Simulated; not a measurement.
# YbPd: a line through a two-coordinate scan, part 2 of 2

How does the energy of YbPd (Pm-3m, No. 221; 2 atoms in the cell) vary with amplitude of mode 4 (116 cm⁻¹), at amplitude of mode 5 (116 cm⁻¹) = 0.000 Å?

DFT PBEsol, scalar-relativistic, plane waves, PAW. Earlier steps stand in the parts before.

## (7) Changed: hubbard.sites [{species: Pd, l: d, u_eff: 1.0}], hubbard.double_counting amf

Contents of input.yaml:

```yaml
crystal:
  lattice:
    - [3.4280561125, 0.0, 0.0]
    - [0.0, 3.4280561125, 0.0]
    - [0.0, 0.0, 3.4280561125]
  atoms:
    - { symbol: Yb, position: [0.0190873928, 0.0, 0.0] }
    - { symbol: Pd, position: [0.4689620016, 0.5, 0.5] }
basis:
  ecutwfc: 420
kpoints:
  mp_grid: { grid: [14, 14, 14] }
hamiltonian:
  xc: pbesol
  hubbard: { sites: [{ species: Pd, l: d, u_eff: 1.0 }], double_counting: amf }
scf:
  occupations: { method: gaussian, width: 0.15 }
output:
  forces: true
  eigenvalues: true
  stress: true
```

Command:

```
$ dft run input.yaml --threads 2 --pin off --max-ram 5120MiB --backend cpu --events-out ev --progress --plain --runs-dir out
```

The program printed, cut to the lines that bear on the results:

```text
Warning: RAYON_NUM_THREADS=2 ignored (pool sized by the plan → 2); use --threads N
Yb: projections on atomic orbitals take those of the free atom [Kr 4d10] 4f14 5s2 5p6 5d0 6s2, of charge +0.00 (hamiltonian.pseudopotentials.projection_atoms); the dataset's partial waves leave at most 1.5e-4 of an orbital's norm unspanned inside its sphere
Pd: projections on atomic orbitals take those of the free atom [Ar 3d10] 4s2 4p6 4d10, of charge +0.00 (hamiltonian.pseudopotentials.projection_atoms); the dataset's partial waves leave at most 1.0e-5 of an orbital's norm unspanned inside its sphere
[...]
Pseudopotentials: kind: paw
Pseudopotential: Yb, paw, valence charge 24, recommended cutoff 420 eV (normal), Yb.paw
Pseudopotential: Pd, paw, valence charge 18, recommended cutoff 420 eV (normal), Pd.paw
Functional definition: PBEsol
[...]
Crystal: 2 atoms, lattice volume = 40.285 Å³
[...]
SCF iter   1: F=—  HF=-20588.110044 eV  |F-HF|=—  |Δ(HF+E_count)|=         —  Δρ=2.28e-1  dr2=3.17e1  ethr=3.10e-3  ⟨swp⟩=5.4  Hψ=32233  notcnv=0
[...]
SCF iter  15: F=-20584.615967 eV  HF=-20584.615967 eV  |F-HF|=8.77e-10  |Δ(HF+E_count)|=   7.38e-9  Δρ=2.25e-6  dr2=1.59e-9  ethr=2.38e-10  ⟨swp⟩=4.5  Hψ=27772  notcnv=0
[...]
SCF converged after 15 iterations
Free energy (F): -20584.615967 eV
[...]
E sigma→0 (E₀):  -20584.592382 eV
Entropy (-TS):   -0.047169 eV (-23.585 meV/atom)
Fermi energy:    16.932929 eV
[...]
DFT+U double counting: amf (around mean field; hamiltonian.hubbard.double_counting)
--- Forces (eV/Å), atoms counted from 1 ---
  atom   1  Yb    -0.56536327    -0.00000000     0.00000000
  atom   2  Pd     0.56536614    -0.00000000     0.00000000
[...]
--- Stress (GPa, compression-positive) ---
        0.349179       0.000000       0.000000
        0.000000       0.864393       0.000000
        0.000000       0.000000       0.864393
  P = ⅓ Tr σ = 0.6927 GPa (6.927 kbar)
--- Band table (eV; the first three rows and the last of 288) ---
[... band rows left out ...]
[...]
Occupation matrices written to <dir>
```

Wall time 29 s (2 threads of Arm Neoverse V1, shared host); peak memory 0.74 GiB.

```
    run     ending                                        energy change  pressure (GPa)  gap (eV)  force (eV/Å)  cycles  time
 step 6  converged                                                    0             0.7      0.00          0.56      10  31 s
variant  converged  -0.6 meV/atom (U changed: no physical gain or loss)             0.7      0.00          0.57      15  29 s
```

Changing the Hubbard U moves the energy by -0.6 meV/atom. The U term adds an energy of its own, so the shift says nothing about which run is better.

## (8) Point (−0.053 Å, 0.000 Å)

Contents of input.yaml:

```yaml
crystal:
  lattice:
    - [3.4280561125, 0.0, 0.0]
    - [0.0, 3.4280561125, 0.0]
    - [0.0, 0.0, 3.4280561125]
  atoms:
    - { symbol: Yb, position: [0.0095436964, 0.0, 0.0] }
    - { symbol: Pd, position: [0.4844810008, 0.5, 0.5] }
basis:
  ecutwfc: 420
kpoints:
  mp_grid: { grid: [14, 14, 14] }
hamiltonian:
  xc: pbesol
scf:
  occupations: { method: gaussian, width: 0.15 }
output:
  forces: true
  stress: true
  eigenvalues: true
```

Command:

```
$ dft run input.yaml --threads 2 --pin off --max-ram 5120MiB --backend cpu --events-out ev --progress --plain --runs-dir out
```

The program printed, cut to the lines that bear on the results:

```text
Warning: RAYON_NUM_THREADS=2 ignored (pool sized by the plan → 2); use --threads N
[...]
Pseudopotentials: kind: paw
Pseudopotential: Yb, paw, valence charge 24, recommended cutoff 420 eV (normal), Yb.paw
Pseudopotential: Pd, paw, valence charge 18, recommended cutoff 420 eV (normal), Pd.paw
Functional definition: PBEsol
[...]
Crystal: 2 atoms, lattice volume = 40.285 Å³
Basis set: ecut = 420 eV, 751 PW (Γ), exchange–correlation on 48×48×48 points (8 copies of the dense FFT grid, shifted against one another)
Bands: 26, of which v1, the nominal top of the filled ones, is band 21 counted from 1 (20 counted from 0)
Symmetry: 8 space group operations
Space group: P4mm (ITA 99), of the structure as read, at distance tolerance 3.4e-5 Å
k-points: 288 of 2744 (time reversal used)
[...]
SCF iter   1: F=—  HF=-20584.681154 eV  |F-HF|=—  |Δ(HF+E_count)|=         —  Δρ=2.57e-2  dr2=3.31e-1  ethr=1.77e-3  ⟨swp⟩=5.9  Hψ=33363  notcnv=0
[...]
SCF iter  10: F=-20584.651061 eV  HF=-20584.651061 eV  |F-HF|=5.75e-8  |Δ(HF+E_count)|=   2.78e-8  Δρ=4.71e-6  dr2=1.06e-8  ethr=1.16e-10  ⟨swp⟩=4.9  Hψ=28465  notcnv=0
[...]
SCF converged after 10 iterations
Free energy (F): -20584.651061 eV
[...]
E sigma→0 (E₀):  -20584.627457 eV
Entropy (-TS):   -0.047208 eV (-23.604 meV/atom)
Fermi energy:    16.932620 eV
[...]
--- Forces (eV/Å), atoms counted from 1 ---
  atom   1  Yb    -0.28074643    -0.00000000     0.00000000
  atom   2  Pd     0.28074044    -0.00000000     0.00000000
[...]
--- Stress (GPa, compression-positive) ---
        0.104741      -0.000000       0.000000
        0.000000       0.229384       0.000000
        0.000000       0.000000       0.229384
  P = ⅓ Tr σ = 0.1878 GPa (1.878 kbar)
--- Band table (eV; the first three rows and the last of 288) ---
  k-point 0: bands = ["-67.4230", "-34.2717", "-33.1765", "-33.1765", "-33.1729", "-6.4307", "-6.4298", "-6.4298", "10.5454", "12.8260", "12.8460", "14.4314", "14.4465", "14.4465", "16.6089", "16.6097", "16.6097", "16.6285", "16.6285", "16.6288", "16.6726", "19.6209", "19.6786", [...]
[...]
```

Wall time 21 s (2 threads of Arm Neoverse V1, shared host); peak memory 0.54 GiB.

On the map this point reads 0.012 eV.

## (9) The line in numbers

What follows sums up all 2 parts.

| amplitude of mode 4 (116 cm⁻¹), largest displacement (Å) | step | energy (eV) | slope (eV per Å) | pressure (GPa) | largest force on an atom (eV/Å) |
| --- | --- | --- | --- | --- | --- |
| −0.266 | 3 | 0.305 | −2.30 | 4.13 | 1.43 |
| −0.213 | 4 | 0.195 | −1.84 | 2.69 | 1.14 |
| −0.160 | 5 | 0.109 | −1.38 | 1.54 | 0.85 |
| −0.106 | 6 | 0.048 | −0.91 | 0.70 | 0.56 |
| −0.053 | 8 | 0.012 | −0.45 | 0.19 | 0.28 |
| 0.000 | – | 0.000 | 0.00 | 0.02 | 0.00 |
| 0.053 | – | 0.012 | 0.45 | 0.19 | 0.28 |
| 0.106 | – | 0.048 | 0.91 | 0.70 | 0.56 |
| 0.160 | – | 0.109 | 1.38 | 1.54 | 0.85 |
| 0.213 | – | 0.195 | 1.84 | 2.69 | 1.14 |
| 0.266 | – | 0.305 | 2.30 | 4.13 | 1.43 |

Energies count from the relaxed high-symmetry cell. Rows without a step come from runs not printed here or follow by symmetry. Slopes come from the forces (and the stress, where the cell changes), not from differences of energies.

```
                                                                                                           run        outcome
step 7, run with hubbard.sites [{species: Pd, l: d, u_eff: 1.0}], hubbard.double_counting amf (against step 6)  -0.6 meV/atom
```

**Reading.** The lowest point of the line is at 0.000 Å, 0.000 eV from the zero. Energies and slopes round the minimum, fitted together, put the minimum at 0.0000 Å, with a curvature of about 8.5 eV per Å². The highest point computed, at −0.266 Å, lies 0.305 eV above the lowest. This is one cut through a surface in two coordinates; it holds the lowest point sampled, which need not be a minimum. Spin-orbit coupling is left out for Yb.
